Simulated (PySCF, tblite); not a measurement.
**C₆H₁₃BO₂: geometry, infrared bands and NMR shifts**

Wanted: the infrared bands and NMR shifts of C₆H₁₃BO₂ (`CC(C)(C)[C@H]1COBO1`), by calculation.

Computed with tblite 0.8.0 and PySCF 2.14.0, with density-fitted response routines of our own, on a single molecule in the gas phase. Atoms count from 0, in the outputs and in this text.

**1. Starting geometry**

22 atoms, charge 0, multiplicity 1; geometry from: force field or distance geometry start.

Bonds of the start (Å): C0–C1 1.47, C1–C2 1.54, C1–C3 1.53, C1–C4 1.46, C4–C5 1.46, C5–O6 1.42, O6–B7 1.47, B7–O8 1.49, O8–C4 1.41, C0–H9 1.08, C0–H10 1.13, C0–H11 1.13, C2–H12 1.10, C2–H13 1.11, C2–H14 1.13, C3–H15 1.11, C3–H16 1.09, C3–H17 1.09, C4–H18 1.13, C5–H19 1.10, C5–H20 1.12, B7–H21 1.20.

**2. Optimising the geometry with GFN2-xTB**

The job: settings as JSON, then the geometry in Å.

```
{"job": {"kind": "relax", "xc": "GFN2-xTB", "basis": "xTB"}, "charge": 0, "multiplicity": 1}
C     -1.291900    -1.376100    -0.043700
C     -0.670100    -0.043600     0.048800
C     -0.841700     0.449500     1.499300
C     -1.487600     0.913400    -0.822900
C      0.749500     0.125500    -0.260700
C      1.775900    -0.612300     0.475900
O      2.964700    -0.383300    -0.266800
B      2.534500     0.325400    -1.484800
O      1.122600    -0.120600    -1.599900
H     -0.770600    -2.161800    -0.576300
H     -2.284600    -1.269800    -0.565700
H     -1.594600    -1.693000     1.001500
H     -0.649800    -0.379200     2.204300
H     -0.090600     1.252900     1.653200
H     -1.870600     0.891200     1.635600
H     -1.844300     0.309500    -1.679500
H     -2.364200     1.302400    -0.297000
H     -0.868600     1.712900    -1.222100
H      0.987600     1.227200    -0.135000
H      1.690100    -1.709200     0.529000
H      1.960500    -0.221500     1.506600
H      2.833400     1.480000    -1.600600
```

Started as:

```
OMP_NUM_THREADS=1 python probes_run.py task.json out
```

One launch serves the whole session: the jobs run in the order shown.

Output:

```text
step      E/eV     max force
  0    -784.87399    3.583
  1    -785.50814    1.795
  2    -785.71944    1.402
  3    -785.83852    1.138
  4    -785.98631    1.174
  5    -786.08484    1.207
  6    -786.25285    1.198
  7    -786.38124    1.010
  8    -786.51423    0.703
  9    -786.60631    0.653
 10    -786.68362    0.788
 11    -786.76645    0.793
 12    -786.84429    0.734
 13    -786.90320    0.590
 14    -786.95602    0.588
 15    -786.99824    0.561
 16    -787.03109    0.566
 17    -787.06733    0.407
 18    -787.10294    0.375
 19    -787.13102    0.458
 20    -787.16791    0.567
 21    -787.20470    0.567
 22    -787.24585    0.589
 23    -787.28454    0.480
 24    -787.31474    0.451
 25    -787.33765    0.319
 26    -787.36029    0.327
 27    -787.38252    0.341
 28    -787.40991    0.393
 29    -787.44247    0.340
 30    -787.47136    0.361
 31    -787.49428    0.403
 32    -787.51924    0.475
 33    -787.54308    0.408
 34    -787.57380    0.327
 35    -787.58883    0.317
 36    -787.60022    0.268
 37    -787.60944    0.221
 38    -787.61912    0.240
 39    -787.62693    0.250
 40    -787.63369    0.196
 41    -787.63929    0.190
 42    -787.64456    0.182
 43    -787.65172    0.191
 44    -787.65956    0.208
 45    -787.66636    0.161
 46    -787.67105    0.142
 47    -787.67434    0.116
 48    -787.67663    0.099
 49    -787.67846    0.079
 50    -787.67962    0.114
 51    -787.68132    0.089
 52    -787.68484    0.105
 53    -787.68742    0.108
 54    -787.68976    0.117
 55    -787.69202    0.117
 56    -787.69482    0.118
 57    -787.69750    0.118
 58    -787.69941    0.081
 59    -787.70059    0.070
 60    -787.70156    0.094
 61    -787.70253    0.080
 62    -787.70356    0.069
 63    -787.70467    0.053
 64    -787.70532    0.066
 65    -787.70696    0.095
 66    -787.70913    0.109
 67    -787.71219    0.133
 68    -787.71519    0.123
 69    -787.71781    0.105
 70    -787.72002    0.107
 71    -787.72214    0.100
 72    -787.72404    0.080
 73    -787.72540    0.061
 74    -787.72632    0.061
 75    -787.72707    0.063
 76    -787.72787    0.059
 77    -787.72893    0.057
 78    -787.72977    0.066
 79    -787.73060    0.062
 80    -787.73149    0.060
 81    -787.73252    0.059
 82    -787.73358    0.081
 83    -787.73453    0.074
 84    -787.73523    0.053
 85    -787.73573    0.052
 86    -787.73612    0.040
 87    -787.73645    0.031
 88    -787.73672    0.031
 89    -787.73692    0.027
 90    -787.73705    0.030
 91    -787.73716    0.032
 92    -787.73730    0.034
 93    -787.73751    0.034
 94    -787.73783    0.040
 95    -787.73823    0.042
 96    -787.73868    0.044
 97    -787.73909    0.042
 98    -787.73942    0.040
 99    -787.73968    0.030
100    -787.73990    0.028
101    -787.74012    0.025
102    -787.74035    0.025
103    -787.74058    0.037
104    -787.74082    0.025
105    -787.74107    0.030
106    -787.74130    0.033
107    -787.74155    0.037
108    -787.74191    0.039
109    -787.74243    0.047
110    -787.74296    0.047
111    -787.74335    0.036
112    -787.74355    0.054
113    -787.74373    0.025
114    -787.74381    0.016
115    -787.74387    0.013
116    -787.74390    0.009
```

Along the way: (not every step is listed)

```csv
step,energy from step 0 (eV),largest force (eV/Å)
0,0.0000,3.5835
1,-0.6341,1.7954
2,-0.8454,1.4017
3,-0.9645,1.1378
4,-1.1123,1.1736
5,-1.2108,1.2066
6,-1.3789,1.1985
7,-1.5072,1.0099
8,-1.6402,0.7034
18,-2.2289,0.3749
28,-2.5359,0.3926
38,-2.7451,0.2403
48,-2.8026,0.0995
58,-2.8254,0.0810
68,-2.8412,0.1235
78,-2.8558,0.0659
88,-2.8627,0.0315
98,-2.8654,0.0395
108,-2.8679,0.0389
111,-2.8694,0.0357
112,-2.8696,0.0542
113,-2.8697,0.0252
114,-2.8698,0.0155
115,-2.8699,0.0126
116,-2.8699,0.0093
```

Close pairs (by a distance rule), those that changed most:

```csv
bond,before (Å),after (Å),change (Å)
B7–O8,1.485,1.354,-0.131
O6–B7,1.473,1.357,-0.117
C4–C5,1.463,1.551,+0.088
C1–C4,1.463,1.547,+0.084
C0–C1,1.473,1.530,+0.056
C0–H11,1.133,1.087,-0.046
C2–H14,1.128,1.087,-0.041
C0–H10,1.127,1.088,-0.039
```

The final coordinates are the input of the step that follows.

**3. Vibrational analysis with GFN2-xTB**

The job: settings as JSON, then the geometry in Å.

```
{"job": {"kind": "ir", "xc": "GFN2-xTB", "basis": "xTB"}, "charge": 0, "multiplicity": 1}
C     -0.956670    -1.262649    -0.356611
C     -0.697366     0.169809     0.113310
C     -1.097443     0.332224     1.581108
C     -1.521262     1.132310    -0.747846
C      0.792950     0.544638    -0.060530
C      1.808282    -0.333301     0.716090
O      2.651853    -0.889221    -0.272281
B      2.250159    -0.434825    -1.485820
O      1.191219     0.405991    -1.416731
H     -0.641617    -1.376548    -1.391174
H     -2.018600    -1.487948    -0.289776
H     -0.417802    -1.987258     0.248972
H     -0.551190    -0.355422     2.221928
H     -0.900130     1.346283     1.922509
H     -2.160339     0.133054     1.695596
H     -1.203138     1.065521    -1.784743
H     -2.578400     0.884780    -0.687827
H     -1.387695     2.158243    -0.411966
H      0.913620     1.602234     0.210840
H      1.333376    -1.149708     1.266398
H      2.415449     0.255952     1.409709
H      2.764333    -0.734772    -2.482004
```

Output:

```text
mode    cm-1     km/mol
  1      72.3      0.38
  2      84.2      1.18
  3     175.5      0.06
  4     202.0      0.40
  5     217.4      0.01
  6     235.7      0.02
  7     283.9      0.12
  8     316.8      1.22
  9     342.2      0.29
 10     376.7     10.13
 11     401.5      5.02
 12     454.7      0.62
 13     529.7      3.37
 14     711.5      6.39
 15     750.5     10.73
 16     771.0     73.30
 17     779.1     12.32
 18     885.6      3.94
 19     907.6      0.74
 20     963.6      1.61
 21     965.4      1.23
 22     969.4      2.20
 23    1000.2      1.04
 24    1009.9     26.67
 25    1021.9      5.40
 26    1047.6      2.88
 27    1057.2      0.70
 28    1070.8     26.67
 29    1145.3    144.07
 30    1172.1    294.09
 31    1174.9     30.03
 32    1219.5     12.67
 33    1244.9     23.82
 34    1267.4     10.65
 35    1281.0     34.99
 36    1298.1     59.17
 37    1331.7     13.46
 38    1403.9      6.05
 39    1407.8      5.36
 40    1429.0      3.93
 41    1470.5      0.59
 42    1489.1      0.19
 43    1492.4      0.59
 44    1493.8      0.42
 45    1504.5      2.78
 46    1507.0      3.05
 47    1512.0      6.69
 48    2738.8    122.09
 49    2880.1     45.39
 50    2927.2     47.19
 51    2951.3     27.91
 52    3027.2      1.21
 53    3029.3     22.69
 54    3032.7      7.29
 55    3034.3     47.56
 56    3037.4     22.14
 57    3039.4     93.87
 58    3044.5     33.16
 59    3045.4     33.84
 60    3053.3     26.80
```

Which atoms move in the most intense modes:

```csv
cm⁻¹,km/mol,atoms
771,73.3,"H21 52 %, B7 24 %"
1145,144.1,"B7 32 %, O6 26 %, O8 18 %, C5 12 %"
1172,294.1,"B7 44 %, O8 12 %, H19 11 %, H18 11 %"
1298,59.2,"H20 33 %, H19 26 %, C5 13 %"
2739,122.1,H21 91 %
2927,47.2,"H20 59 %, H19 31 %"
3034,47.6,"H17 50 %, H11 14 %, H14 12 %"
3039,93.9,"H16 40 %, H12 22 %, H14 13 %"
```

**4. NMR shieldings: PBE0/pcSseg-1**

The job, as its differences from that of step 3:

```diff
@@ -1,2 +1,2 @@
-{"job": {"kind": "ir", "xc": "GFN2-xTB", "basis": "xTB"}, "charge": 0, "multiplicity": 1}
+{"job": {"kind": "nmr", "xc": "PBE0", "basis": "pcSseg-1"}, "charge": 0, "multiplicity": 1}
 C     -0.956670    -1.262649    -0.356611
```

Level: GIAO PBE0/pcSseg-1 NMR shielding, non-relativistic, gas phase.

Output:

```text
coarse grid: 17840 points
cycle   1  E = -411.1172701115  dE =  1.203e+00  |g| = 8.214e-01  |ddm| = 3.977e+00
cycle   2  E = -411.0069326894  dE =  1.103e-01  |g| = 1.144e+00  |ddm| = 1.367e+00
cycle   3  E = -411.2474642820  dE = -2.405e-01  |g| = 9.218e-02  |ddm| = 8.390e-01
cycle   4  E = -411.2489364581  dE = -1.472e-03  |g| = 3.633e-02  |ddm| = 8.432e-02
cycle   5  E = -411.2492367499  dE = -3.003e-04  |g| = 7.898e-03  |ddm| = 3.696e-02
cycle   6  E = -411.2492483907  dE = -1.164e-05  |g| = 3.302e-03  |ddm| = 9.301e-03
cycle   7  E = -411.2492503990  dE = -2.008e-06  |g| = 6.161e-04  |ddm| = 2.369e-03
final grid: 170712 points
cycle   8  E = -411.3268098881  dE = -9.548e-05  |g| = 1.365e-02  |ddm| = 5.896e-02
cycle   9  E = -411.3267792816  dE =  3.061e-05  |g| = 1.875e-02  |ddm| = 2.360e-02
cycle  10  E = -411.3268489481  dE = -6.967e-05  |g| = 1.599e-03  |ddm| = 1.370e-02
cycle  11  E = -411.3268494599  dE = -5.118e-07  |g| = 3.422e-04  |ddm| = 1.448e-03
cycle  12  E = -411.3268494813  dE = -2.137e-08  |g| = 1.296e-04  |ddm| = 3.779e-04
cycle  13  E = -411.3268494841  dE = -2.823e-09  |g| = 5.601e-05  |ddm| = 1.355e-04
cycle  14  E = -411.3268494847  dE = -5.399e-10  |g| = 1.161e-05  |ddm| = 4.050e-05
converged SCF energy = -411.3268494847

GIAO shielding tensors (ppm)
atom      isotropic    diamagn.    paramagn.     s11        s22        s33       span
  0 C      166.589     249.229     -82.640    153.741    156.551    189.475     35.734
  1 C      150.090     245.192     -95.102    145.149    147.237    157.884     12.735
  2 C      160.828     248.547     -87.719    145.796    148.816    187.871     42.075
  3 C      156.925     247.763     -90.838    135.533    148.313    186.927     51.394
  4 C       99.401     249.747    -150.346     69.123     94.012    135.069     65.946
  5 C      117.300     251.195    -133.895     84.504    104.206    163.189     78.686
  6 O      193.435     392.793    -199.359     55.208    250.529    274.567    219.358
  7 B       73.398     199.903    -126.506     64.880     70.253     85.060     20.180
  8 O      178.677     394.376    -215.699     51.755    232.618    251.658    199.903
  9 H       30.608      32.214      -1.606     26.062     29.640     36.123     10.061
 10 H       31.095      31.887      -0.792     27.027     28.780     37.480     10.453
 11 H       30.951      32.596      -1.646     26.404     29.366     37.081     10.677
 12 H       31.047      32.095      -1.048     26.157     29.844     37.140     10.984
 13 H       31.079      31.854      -0.776     27.298     28.122     37.816     10.518
 14 H       30.801      31.349      -0.548     26.968     28.214     37.221     10.253
 15 H       29.858      31.087      -1.229     24.964     29.102     35.509     10.545
 16 H       30.949      31.355      -0.406     26.934     28.630     37.282     10.348
 17 H       30.925      31.462      -0.538     27.318     27.905     37.552     10.234
 18 H       27.454      34.088      -6.635     24.809     26.681     30.870      6.061
 19 H       27.419      32.874      -5.455     22.975     28.730     30.551      7.577
 20 H       27.328      30.631      -3.303     22.545     27.004     32.436      9.891
 21 H       27.757      29.981      -2.223     25.033     26.011     32.228      7.194
```

Wall time 42 s (1 thread of Arm Neoverse V1, shared host); peak memory 0.89 GiB.

Shifts follow as δ = σ(reference) − σ, with reference shieldings (ppm) from runs at the same level and on the same kind of geometry: ¹H TMS 31.72, ¹³C TMS 186.9, ¹⁷O H2O 336.1, ¹¹B BF3·OEt2 100.1. The references are single molecules in the gas phase, so shifts against H2O, NH3, PH3, H3PO4 or CFCl3 are not on the usual liquid scales and can be off by tens of ppm. Atoms listed in one row are averaged.

```csv
atoms,environment,σ (ppm),δ (ppm),δ scaled to CDCl3
C4,sp3 CH bonded to O,99.4,87.5,83.5
C5,sp3 CH2 bonded to O,117.3,69.6,66.0
C1,quaternary sp3 carbon,150.1,36.8,34.0
"C0, C2, C3",methyl carbon,161.4,25.5,23.0
H20,hydrogen on an sp3 CH2 bonded to O,27.33,4.39,4.24
H19,hydrogen on an sp3 CH2 bonded to O,27.42,4.30,4.16
H18,hydrogen on an sp3 CH bonded to O,27.45,4.26,4.12
H21,"hydrogen on a boron bonded to 2 O, in a 5-membered ring",27.76,3.96,–
"H9, H10, H11, H12, H13 and 4 more",hydrogen on a methyl carbon,30.81,0.90,0.96
O8,"oxygen bonded to C, B, in a 5-membered ring",178.7,157.4,–
O6,"oxygen bonded to C, B, in a 5-membered ring",193.4,142.6,–
B7,"boron bonded to 2 O, H, in a 5-membered ring",73.4,26.7,–
```

The scaled column applies a straight-line fit of computed shieldings to shifts measured in CDCl3 (root-mean-square error 0.16 ppm for H, 1.9 ppm for C).

Charges from the same density, by scheme (e):

```csv
atoms,Mulliken,IAO,Hirshfeld,ESP fit
"C0, C2, C3",-0.15,-0.42,-0.12,-0.58
C1,-0.62,0.05,0.02,0.47
C4,0.07,0.06,0.05,0.30
C5,0.13,-0.08,0.01,0.22
O6,-0.49,-0.40,-0.19,-0.53
B7,0.48,0.36,0.21,0.62
O8,-0.48,-0.41,-0.17,-0.54
```

Mayer bond orders: C0–C1 1.00, C1–C2 1.02, C1–C3 1.02, C1–C4 0.94, C4–C5 1.04, C5–O6 0.89, O6–B7 1.17, B7–O8 1.15, O8–C4 0.88.

Ring of atoms C4, C5, O6, B7, O8: NICS(0) -6.1, NICS(1) -2.9, NICS(1)zz -5.6 ppm (means of both faces).

**5. Results**

```
                                                               quantity                             value
                              strongest single infrared mode (GFN2-xTB)             1172 cm⁻¹, 294 km/mol
                                           zero-point energy (GFN2-xTB)                    117.6 kcal/mol
¹³C shifts against TMS (PBE0/pcSseg-1, means over atoms taken as alike)        87.5, 69.6, 36.8, 25.5 ppm
 ¹H shifts against TMS (PBE0/pcSseg-1, means over atoms taken as alike)  4.39, 4.30, 4.26, 3.96, 0.90 ppm
                                 ¹⁷O shifts against H2O (PBE0/pcSseg-1)                  157.4, 142.6 ppm
                            ¹¹B shifts against BF3·OEt2 (PBE0/pcSseg-1)                          26.7 ppm
```

In words: The optimisation took 116 steps and gained 2.870 eV; among the close pairs (by a distance rule), B7–O8 changed most, from 1.485 to 1.354 Å. All 60 modes are real, so the xTB geometry is a minimum. Unscaled tight-binding wavenumbers are off by several per cent, some by more. Its intensities can rank the bands wrongly. At PBE0/pcSseg-1: The widest tensor belongs to O6: span 219 ppm, with a paramagnetic part of -199 ppm.
